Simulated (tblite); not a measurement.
**PF5 (SMILES FP(F)(F)(F)F): IPEA1-xTB**

Aim: the electronic atomisation energy of PF5 at IPEA1-xTB, from 3 runs. Input form: an ASE script.

The calculation is run with tblite 0.8.0.

8 further runs of the same task are left out: 8 set aside as unsound or not needed.

## 1. The molecule

PF5 has 6 atoms, charge 0, and is taken as a singlet. SMILES: `FP(F)(F)(F)F`. Geometry: relaxed at GFN2-xTB.

Bond lengths: P1–F2 1.589 Å, P1–F3 1.589 Å, P1–F4 1.560 Å, P1–F5 1.560 Å, P1–F6 1.559 Å. Angles: F2–P1–F3 179.9°, F2–P1–F4 90.0°, F2–P1–F5 89.9°, F2–P1–F6 90.1°, F3–P1–F4 90.0°, F3–P1–F5 90.0°, F3–P1–F6 90.0°, F4–P1–F5 120.1°, F4–P1–F6 119.9°, F5–P1–F6 120.0°.

## 2. Energy and forces at IPEA1-xTB

run.py reads:

```python
import json
import numpy as np
from ase import Atoms
from tblite.ase import TBLite
from ase.units import kcal, mol as mol_
from ase.units import Debye

mol = Atoms(
    symbols=["P", "F", "F", "F", "F", "F"],
    positions=[
        [-0.000180, -0.000220, -0.000370],
        [-0.017350, -0.004100, 1.588810],
        [0.017120, 0.007050, -1.588900],
        [1.559220, 0.009170, 0.017210],
        [-0.790080, 1.344790, -0.002840],
        [-0.768720, -1.356690, -0.013910],
    ],
)
start = mol.get_positions()

mol.calc = TBLite(method="IPEA1-xTB", charge=0, accuracy=0.1, spin_polarization=1.0)
print(f"Energy: {mol.get_potential_energy() / (kcal / mol_):.6f} kcal/mol")
print(f"Dipole: {np.linalg.norm(mol.get_dipole_moment()) / Debye:.4f} D")
for a, q in zip(mol, mol.get_charges()):
    print(f"{a.symbol}{a.index + 1} {q:+.4f}")
print("Forces (eV/angstrom):")
for a, F in zip(mol, mol.get_forces()):
    print(f"{a.symbol:<2} {F[0]:11.6f} {F[1]:11.6f} {F[2]:11.6f}")
json.dump(dict(energy=mol.get_potential_energy(), forces=mol.get_forces().tolist(), dipole=mol.get_dipole_moment().tolist(), charges=mol.get_charges().tolist(),
               symbols=mol.get_chemical_symbols(), start=start.tolist(), final=mol.positions.tolist()), open("results.json", "w"))
```

Started as:

```sh
$ python run.py
```

What it wrote:

```text
------------------------------------------------------------
  cycle        total energy    energy error   density error
------------------------------------------------------------
      1     -28.29083478589  -2.8337847E+01   4.9647767E-01
      2     -27.79544328504   4.9539150E-01   5.9964876E-01
      3     -29.10980491688  -1.3143616E+00   2.6260305E-01
      4     -29.63672712833  -5.2692221E-01   1.8714245E-02
      5     -29.63621625055   5.1087778E-04   2.0623676E-02
      6     -29.64246169546  -6.2454449E-03   3.1351578E-03
      7     -29.64251553335  -5.3837886E-05   3.6911657E-04
      8     -29.64251580128  -2.6793333E-07   9.5480760E-05
      9     -29.64251577889   2.2390985E-08   4.6226351E-05
     10     -29.64251580514  -2.6248184E-08   1.5285987E-06
------------------------------------------------------------

 total:                                   0.021 sec
Energy: -18600.959498 kcal/mol
Dipole: 0.0114 D
P1 +0.5846
F2 -0.1652
F3 -0.1647
F4 -0.0849
F5 -0.0851
F6 -0.0846
Forces (eV/angstrom):
P     0.004813    0.014944    0.015436
F    -0.016608   -0.019873    1.328330
F     0.013823    0.006071   -1.333013
F     0.467547    0.001762    0.000385
F    -0.238651    0.403468   -0.013679
F    -0.230923   -0.406372    0.002542
```

It took 0.46 s on 1 thread of Intel Xeon at 2.50GHz (Skylake/Cascade Lake), shared host.

## 3. The F atom: the energy at IPEA1-xTB

xtb_job.py reads:

```python
import json
import numpy as np
from ase import Atom, Atoms
from tblite.ase import TBLite
from ase.units import Hartree
from ase.units import Debye

mol = Atoms([
    Atom("F", (0.000000, 0.000000, 0.000000)),
])
start = mol.get_positions()

mol.calc = TBLite(
    method="IPEA1-xTB",
    charge=0,
    multiplicity=2,
    accuracy=0.1,
    spin_polarization=1.0,
)
print(f"Energy: {mol.get_potential_energy() / Hartree:.6f} Eh")
print(f"Dipole: {np.linalg.norm(mol.get_dipole_moment()) / Debye:.4f} D")
print("Charges:", np.round(mol.get_charges(), 4))
json.dump(dict(energy=mol.get_potential_energy(), forces=mol.get_forces().tolist(), dipole=mol.get_dipole_moment().tolist(), charges=mol.get_charges().tolist(),
               symbols=mol.get_chemical_symbols(), start=start.tolist(), final=mol.positions.tolist()), open("results.json", "w"))
```

Started as:

```sh
$ python xtb_job.py
```

What it wrote:

```text
------------------------------------------------------------
  cycle        total energy    energy error   density error
------------------------------------------------------------
      1     -5.247241239663  -5.2472412E+00   4.0824829E-01
      2     -5.247241239663   1.5099033E-14   2.4494897E-01
      3     -5.247241239663   0.0000000E+00   1.4695469E-05
      4     -5.247241239663   0.0000000E+00   1.1423887E-14
------------------------------------------------------------

 total:                                   0.001 sec
Energy: -5.247241 Eh
Dipole: 0.0000 D
Charges: [0.]
```

Run time: 0.38 s. Hardware: 1 thread of Intel Xeon at 2.50GHz (Skylake/Cascade Lake), shared host.

## 4. The P atom: the energy at IPEA1-xTB

geom.xyz reads:

```xyz
1

P      0.000000     0.000000     0.000000
```

run.py reads:

```python
import json
import numpy as np
from ase.io import read
from tblite.ase import TBLite
from ase.units import Hartree
from ase.units import Debye

atoms = read("geom.xyz")
start = atoms.get_positions()

atoms.calc = TBLite(
    method="IPEA1-xTB",
    charge=0,
    multiplicity=4,
    accuracy=0.1,
    spin_polarization=1.0,
)
print(f"E: {atoms.get_potential_energy() / Hartree:.6f} Eh")
print(f"Dipole: {np.linalg.norm(atoms.get_dipole_moment()) / Debye:.4f} D")
print("Charges:", np.round(atoms.get_charges(), 4))
json.dump(dict(energy=atoms.get_potential_energy(), forces=atoms.get_forces().tolist(), dipole=atoms.get_dipole_moment().tolist(), charges=atoms.get_charges().tolist(),
               symbols=atoms.get_chemical_symbols(), start=start.tolist(), final=atoms.positions.tolist()), open("results.json", "w"))
```

Run the same way, it converges to -2.40095 Eh (log not shown).

## 5. Summary of results

Level: IPEA1-xTB.

| quantity | value |
| --- | --- |
| molecule: total energy | -29.64252 Eh |
| molecule: dipole moment | 0.01 D |
| molecule: largest force on an atom | 1.333 eV/Å |
| F atom: total energy | -5.24724 Eh |
| F atom: dipole moment | 0.00 D |
| F atom: largest force on an atom | 0.000 eV/Å |
| P atom: total energy | -2.40095 Eh |
| P atom: dipole moment | 0.00 D |
| P atom: largest force on an atom | 0.000 eV/Å |
| electronic atomisation energy | 27.357 eV |

What this shows: Taking the molecule apart into free atoms costs 27.36 eV (2640 kJ/mol), before zero-point energy and without spin-orbit coupling. The largest force (molecule) is 1.33 eV/Å: the shape isn't a stationary point for this species at this level. Tight-binding and semi-empirical models aren't fitted to free atoms, so this value can be far from the true one.
